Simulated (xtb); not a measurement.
**C2H3I (vinyl iodide): a chain of runs**

We compute an optimisation with harmonic vibrations (singlet C2H3I, GFN2-xTB), then an optimisation with harmonic vibrations (singlet GeH2F2, GFN2-xTB), then an optimisation with harmonic vibrations (singlet C2H5F2GeI, GFN2-xTB) of C2H3I and its partners. 

The calculation is run with xtb 6.7.1 later snapshot.

**1. Starting point**

C2H3I: 6 atoms, total charge 0, spin state singlet. As SMILES, `C=CI`. The shape is that of a GFN2-xTB optimisation. The run starts from this shape.

Bond lengths: C1–C2 1.314 Å, C2–I3 2.108 Å, C1–H4 1.077 Å, C1–H5 1.078 Å, C2–H6 1.077 Å. Angles: C1–C2–I3 123.3°, C1–C2–H6 124.0°, I3–C2–H6 112.7°, C2–C1–H4 122.8°, C2–C1–H5 120.5°, H4–C1–H5 116.7°.

**2. An optimisation with harmonic vibrations at GFN2-xTB (ALPB chcl3) (run 1)**

input.inp

```
$chrg 0
$spin 0
$end
```

start.xyz

```xyz
6

C     -0.62363     0.07451    -0.45395
C      0.36705     0.15983     0.40551
I      1.85594    -1.31809     0.60698
H     -0.74658    -0.76119    -1.12130
H     -1.36072     0.85836    -0.51777
H      0.50793     0.98657     1.08053
```

On the command line:

```
$ xtb start.xyz --input input.inp --alpb chcl3 --ohess tight --parallel 1 > run.log 2> xtb.err
```

What it wrote:

```text
* xtb version 6.7.1
[...]
      * Solvation model:               ALPB
        Solvent                        chcl3
[...]
        Solvent mass                       1.1938E+02 g/mol
[...]
          :  # basis functions                  21          :
[...]
          :  # electrons                        18          :
[...]
          :  Hamiltonian                  GFN2-xTB          :
[...]
          :  net charge                          0          :
          :  unpaired electrons                  0          :
[...]
   *** convergence criteria satisfied after 11 iterations ***
[...]
   *** GEOMETRY OPTIMIZATION CONVERGED AFTER 7 ITERATIONS ***
[...]
   *** convergence criteria satisfied after 3 iterations ***
[...]
         ::                     SUMMARY                     ::
         :::::::::::::::::::::::::::::::::::::::::::::::::::::
         :: total energy              -9.587191614165 Eh    ::
         :: w/o Gsasa/hb/shift        -9.579569250283 Eh    ::
         :: gradient norm              0.000172085084 Eh/a0 ::
         :: HOMO-LUMO gap              4.537315805333 eV    ::
         ::.................................................::
         :: SCC energy                -9.705550683634 Eh    ::
         :: -> isotropic ES            0.004311974762 Eh    ::
         :: -> anisotropic ES          0.000187435500 Eh    ::
         :: -> anisotropic XC          0.006179699301 Eh    ::
         :: -> dispersion             -0.002924115676 Eh    ::
         :: -> Gsolv                  -0.009027572148 Eh    ::
         ::    -> Gelec               -0.001405208266 Eh    ::
         ::    -> Gsasa               -0.011513383126 Eh    ::
         ::    -> Ghb                  0.000000000000 Eh    ::
         ::    -> Gshift               0.003891019244 Eh    ::
[...]
         9        2.0000           -0.4054640             -11.0332 (HOMO)
        10                         -0.2387207              -6.4959 (LUMO)
[...]
     #   Z          covCN         q      C6AA      α(0)
     1   6          2.964    -0.081    30.020     8.987
     2   6          2.865     0.022    27.506     8.597
     3  53          1.094    -0.156   383.532    33.807
     4   1          0.926     0.072     2.066     2.248
     5   1          0.926     0.072     2.065     2.247
     6   1          0.931     0.071     2.075     2.253
[...]
          | TOTAL ENERGY               -9.587191616079 Eh   |
          | TOTAL ENTHALPY             -9.541839907891 Eh   |
          | TOTAL FREE ENERGY          -9.574061972125 Eh   |
          | GRADIENT NORM               0.000172080199 Eh/α |
[...]
```

Standard error:

```text
normal termination of xtb
```

It also wrote vibspectrum:

```text
$vibrational spectrum
#  mode     symmetry     wave number   IR intensity    selection rules
#                         cm**(-1)      (km*mol⁻¹)        IR
     1                      -0.00         0.00000          -
     2                      -0.00         0.00000          -
     3                      -0.00         0.00000          -
     4                       0.00         0.00000          -
     5                       0.00         0.00000          -
     6                       0.00         0.00000          -
     7        a            310.03         0.87849         YES
     8        a            548.27         2.30421         YES
     9        a            549.36         2.44375         YES
    10        a            871.82         5.26303         YES
    11        a            988.23        36.36201         YES
    12        a            993.68        10.77208         YES
    13        a           1218.54        93.67245         YES
    14        a           1368.98         3.41045         YES
    15        a           1661.27        98.26610         YES
    16        a           3090.96         2.67907         YES
    17        a           3101.02         9.27121         YES
    18        a           3129.48        23.72790         YES
$end
```

It also wrote xtbopt.xyz:

```text
6
 energy: -9.587191614165 gnorm: 0.000172085084 xtb: 6.7.1
C           -0.62578908819112        0.07354276959172       -0.45510059789552
C            0.36421326162259        0.16162634734243        0.40391922605834
I            1.86377964324152       -1.32045982011727        0.61127515860728
H           -0.75069067028841       -0.76066483866659       -1.12399561195146
H           -1.36003178904818        0.86033855983513       -0.51709269903743
H            0.50850864261123        0.98560698206695        1.08099452427115
```

It took 0.074 s on 1 thread of Arm Neoverse V2, shared host.

**3. GeH2F2: an optimisation with harmonic vibrations at GFN2-xTB (ALPB chcl3) (run 2)**

.CHRG

```
0
```

.UHF

```
0
```

struc.xyz

```xyz
5
F2GeH2
F     -0.572600     0.228500     1.525800
Ge     0.103000    -0.071300    -0.032200
F     -0.974500     0.694200    -1.139700
H      0.047300    -1.576200    -0.286700
H      1.446600     0.651000    -0.108600
```

On the command line:

```
$ xtb struc.xyz --alpb chcl3 --gfn2 --ohess tight > struc.out
```

What it wrote:

```text
* xtb version 6.7.1
[...]
      * Solvation model:               ALPB
        Solvent                        chcl3
[...]
        Solvent mass                       1.1938E+02 g/mol
[...]
          :  # basis functions                  20          :
[...]
          :  # electrons                        20          :
[...]
          :  Hamiltonian                  GFN2-xTB          :
[...]
          :  net charge                          0          :
          :  unpaired electrons                  0          :
[...]
   *** convergence criteria satisfied after 10 iterations ***
[...]
   *** GEOMETRY OPTIMIZATION CONVERGED AFTER 7 ITERATIONS ***
[...]
   *** convergence criteria satisfied after 3 iterations ***
[...]
         ::                     SUMMARY                     ::
         :::::::::::::::::::::::::::::::::::::::::::::::::::::
         :: total energy             -12.502584451900 Eh    ::
         :: w/o Gsasa/hb/shift       -12.501553291146 Eh    ::
         :: gradient norm              0.000052725229 Eh/a0 ::
         :: HOMO-LUMO gap              7.388276229027 eV    ::
         ::.................................................::
         :: SCC energy               -12.522932443838 Eh    ::
         :: -> isotropic ES            0.024854062452 Eh    ::
         :: -> anisotropic ES         -0.000022840305 Eh    ::
         :: -> anisotropic XC         -0.000983862087 Eh    ::
         :: -> dispersion             -0.001430253466 Eh    ::
         :: -> Gsolv                  -0.008893949161 Eh    ::
         ::    -> Gelec               -0.007862788407 Eh    ::
         ::    -> Gsasa               -0.004922179997 Eh    ::
         ::    -> Ghb                  0.000000000000 Eh    ::
         ::    -> Gshift               0.003891019244 Eh    ::
[...]
        10        2.0000           -0.4714691             -12.8293 (HOMO)
        11                         -0.1999550              -5.4411 (LUMO)
[...]
     #   Z          covCN         q      C6AA      α(0)
     1   9          0.716    -0.283    12.137     4.114
     2  32          3.312     0.350   179.631    24.818
     3   9          0.716    -0.283    12.137     4.114
     4   1          0.940     0.108     1.713     2.046
     5   1          0.940     0.108     1.713     2.046
[...]
          | TOTAL ENERGY              -12.502584452150 Eh   |
          | TOTAL ENTHALPY            -12.479973831089 Eh   |
          | TOTAL FREE ENERGY         -12.512590156732 Eh   |
          | GRADIENT NORM               0.000052740539 Eh/α |
[...]
```

Standard error:

```text
normal termination of xtb
```

It also wrote vibspectrum:

```text
$vibrational spectrum
#  mode     symmetry     wave number   IR intensity    selection rules
#                         cm**(-1)      (km*mol⁻¹)        IR
     1                      -0.00         0.00000          -
     2                      -0.00         0.00000          -
     3                      -0.00         0.00000          -
     4                       0.00         0.00000          -
     5                       0.00         0.00000          -
     6                       0.00         0.00000          -
     7        a            180.79        22.21064         YES
     8        a            460.98       159.28211         YES
     9        a            463.88       190.60540         YES
    10        a            483.99       134.00583         YES
    11        a            503.67         0.04334         YES
    12        a            619.58        46.36670         YES
    13        a            675.88        41.33270         YES
    14        a           2014.87        28.20800         YES
    15        a           2060.58       433.35155         YES
$end
```

It also wrote xtbopt.xyz:

```text
5
 energy: -12.502584451900 gnorm: 0.000052725229 xtb: 6.7.1
F           -0.56838969076816        0.22932553629263        1.48992122692834
Ge           0.17084517516152       -0.11256447611085       -0.04959660155548
F           -0.96060906185837        0.68249891497046       -1.10843582925125
H           -0.00953278075843       -1.57209362845860       -0.27791899160566
H            1.41748582729337        0.69903332029942       -0.09536984954512
```

Wall time 0.058 s (1 thread of Arm Neoverse V2, shared host).

**4. C2H5F2GeI: an optimisation with harmonic vibrations at GFN2-xTB (ALPB chcl3) (run 3)**

start.xyz

```xyz
11

C     -0.62363000     0.07451000    -0.45395000
C      0.36705000     0.15983000     0.40551000
I      1.85594000    -1.31809000     0.60698000
H     -0.74658000    -0.76119000    -1.12130000
H     -1.36072000     0.85836000    -0.51777000
H      0.50793000     0.98657000     1.08053000
F      1.86659000    -4.99868000     4.36833000
Ge     0.44782000    -4.41902000     3.57792000
F      0.90212000    -4.23672000     1.92446000
H      0.13354000    -3.03190000     4.13446000
H     -0.61392000    -5.51425000     3.65545000
```

On the command line:

```
$ xtb start.xyz --gfn2 --alpb chcl3 --ohess tight > xtb.out 2> xtb.err
```

What it wrote:

```text
* xtb version 6.7.1
[...]
      * Solvation model:               ALPB
        Solvent                        chcl3
[...]
        Solvent mass                       1.1938E+02 g/mol
[...]
          :  # basis functions                  41          :
[...]
          :  # electrons                        38          :
[...]
          :  Hamiltonian                  GFN2-xTB          :
[...]
          :  net charge                          0          :
          :  unpaired electrons                  0          :
[...]
   *** convergence criteria satisfied after 14 iterations ***
[...]
   *** GEOMETRY OPTIMIZATION CONVERGED AFTER 143 ITERATIONS ***
[...]
   *** convergence criteria satisfied after 3 iterations ***
[...]
         ::                     SUMMARY                     ::
         :::::::::::::::::::::::::::::::::::::::::::::::::::::
         :: total energy             -22.099854595441 Eh    ::
         :: w/o Gsasa/hb/shift       -22.090001528151 Eh    ::
         :: gradient norm              0.000242007284 Eh/a0 ::
         :: HOMO-LUMO gap              4.707054187511 eV    ::
         ::.................................................::
         :: SCC energy               -22.239171983426 Eh    ::
         :: -> isotropic ES            0.028255681587 Eh    ::
         :: -> anisotropic ES         -0.002574788371 Eh    ::
         :: -> anisotropic XC          0.003190363185 Eh    ::
         :: -> dispersion             -0.007908303715 Eh    ::
         :: -> Gsolv                  -0.018058155116 Eh    ::
         ::    -> Gelec               -0.008205087825 Eh    ::
         ::    -> Gsasa               -0.013744086534 Eh    ::
         ::    -> Ghb                  0.000000000000 Eh    ::
         ::    -> Gshift               0.003891019244 Eh    ::
[...]
        19        2.0000           -0.4084675             -11.1150 (HOMO)
        20                         -0.2354865              -6.4079 (LUMO)
[...]
molecular dipole:
                 x           y           z       tot (Debye)
 q only:        0.171      -0.483       0.489
   full:        0.101      -1.022      -0.018       2.610
molecular quadrupole (traceless):
[...]
          | TOTAL ENERGY              -22.099854599105 Eh   |
          | TOTAL ENTHALPY            -22.029901848857 Eh   |
          | TOTAL FREE ENERGY         -22.080502244219 Eh   |
          | GRADIENT NORM               0.000241918235 Eh/α |
[...]
```

Standard error:

```text
normal termination of xtb
```

It also wrote vibspectrum:

```text
$vibrational spectrum
#  mode     symmetry     wave number   IR intensity    selection rules
#                         cm**(-1)      (km*mol⁻¹)        IR
     1                      -0.00         0.00000          -
     2                      -0.00         0.00000          -
     3                       0.00         0.00000          -
     4                       0.00         0.00000          -
     5                       0.00         0.00000          -
     6                       0.00         0.00000          -
     7        a             30.07         4.16382         YES
     8        a             38.98         0.44341         YES
     9        a             42.09         2.81594         YES
    10        a             57.88         1.78931         YES
    11        a             69.94         4.43312         YES
    12        a             93.26        28.50468         YES
    13        a            187.54        22.76821         YES
    14        a            313.90         0.49388         YES
    15        a            447.94       142.22116         YES
    16        a            453.73       158.59006         YES
    17        a            498.49         8.66737         YES
    18        a            506.68       110.09147         YES
    19        a            551.14         3.08402         YES
    20        a            553.11         2.91870         YES
    21        a            623.43        47.22732         YES
    22        a            676.42        18.87914         YES
    23        a            876.26         3.81228         YES
    24        a            985.20        40.88303         YES
    25        a            995.31        12.95881         YES
    26        a           1212.37        90.78625         YES
    27        a           1370.08         2.70789         YES
    28        a           1665.32        90.47816         YES
    29        a           2010.86       115.03758         YES
    30        a           2073.70       448.54375         YES
    31        a           3092.34         1.02389         YES
    32        a           3106.44         7.83431         YES
    33        a           3130.64        21.75014         YES
$end
```

It also wrote xtbopt.xyz:

```text
11
 energy: -22.099854595441 gnorm: 0.000242007284 xtb: 6.7.1
C           -0.51121497525471       -0.82950705726521        0.17563770499259
C            0.62200362181025       -0.46190781068047        0.72585879568146
I            0.77753925160096        0.14597881740317        2.74533601022437
H           -1.44498894429099       -0.85734030766666        0.71083752240560
H           -0.53297383262324       -1.13398166249979       -0.85821793872191
H            1.57105616615295       -0.43562309726724        0.22043033776458
F            1.50288839820977       -3.43358863111801        1.58198734670645
Ge           0.49927622609732       -3.79433910011438        2.96844799977373
F           -1.04347630417706       -3.27388267587654        2.33801091780991
H            0.87632140502899       -2.84508671531217        4.04538447376396
H            0.41965439290690       -5.28128526240066        3.00693602586784
```

It took 1.1 s on 1 thread of Arm Neoverse V2, shared host.

**5. Results**

| quantity | value |
| --- | --- |
| run 1, GFN2-xTB: total energy at the end | -9.58719 Eh |
| run 1, GFN2-xTB: dipole moment | 3.43 D |
| run 1, GFN2-xTB: HOMO energy | -11.03 eV |
| run 1, GFN2-xTB: LUMO energy | -6.50 eV |
| run 1, GFN2-xTB: HOMO–LUMO gap | 4.54 eV |
| run 1, GFN2-xTB: dispersion energy | -7.68 kJ/mol |
| run 1, GFN2-xTB: solvent term in the energy | -23.7 kJ/mol |
| run 1, GFN2-xTB: mean polarisability (D4 model) | 58.1 bohr³ |
| run 1, GFN2-xTB: lowest harmonic wavenumber | 310 cm⁻¹ |
| run 1, GFN2-xTB: highest harmonic wavenumber | 3129 cm⁻¹ |
| run 1, GFN2-xTB: zero-point energy | 106.7 kJ/mol |
| GeH2F2: total energy at the end | -12.50258 Eh |
| GeH2F2: dipole moment | 3.96 D |
| GeH2F2: HOMO energy | -12.83 eV |
| GeH2F2: LUMO energy | -5.44 eV |
| GeH2F2: HOMO–LUMO gap | 7.39 eV |
| GeH2F2: dispersion energy | -3.76 kJ/mol |
| GeH2F2: solvent term in the energy | -23.4 kJ/mol |
| GeH2F2: mean polarisability (D4 model) | 37.1 bohr³ |
| GeH2F2: lowest harmonic wavenumber | 181 cm⁻¹ |
| GeH2F2: highest harmonic wavenumber | 2061 cm⁻¹ |
| GeH2F2: zero-point energy | 44.6 kJ/mol |
| C2H5F2GeI: total energy at the end | -22.09985 Eh |
| C2H5F2GeI: dipole moment | 2.61 D |
| C2H5F2GeI: HOMO energy | -11.12 eV |
| C2H5F2GeI: LUMO energy | -6.41 eV |

All 12 modes (run 1, GFN2-xTB) are real, so the shape is a minimum at this level. Mulliken charges (run 1, GFN2-xTB) run from -0.16 on I3 to +0.07 on H5. All 9 modes (GeH2F2) are real, so the shape is a minimum at this level. All 27 modes (C2H5F2GeI) are real, so the shape is a minimum at this level.
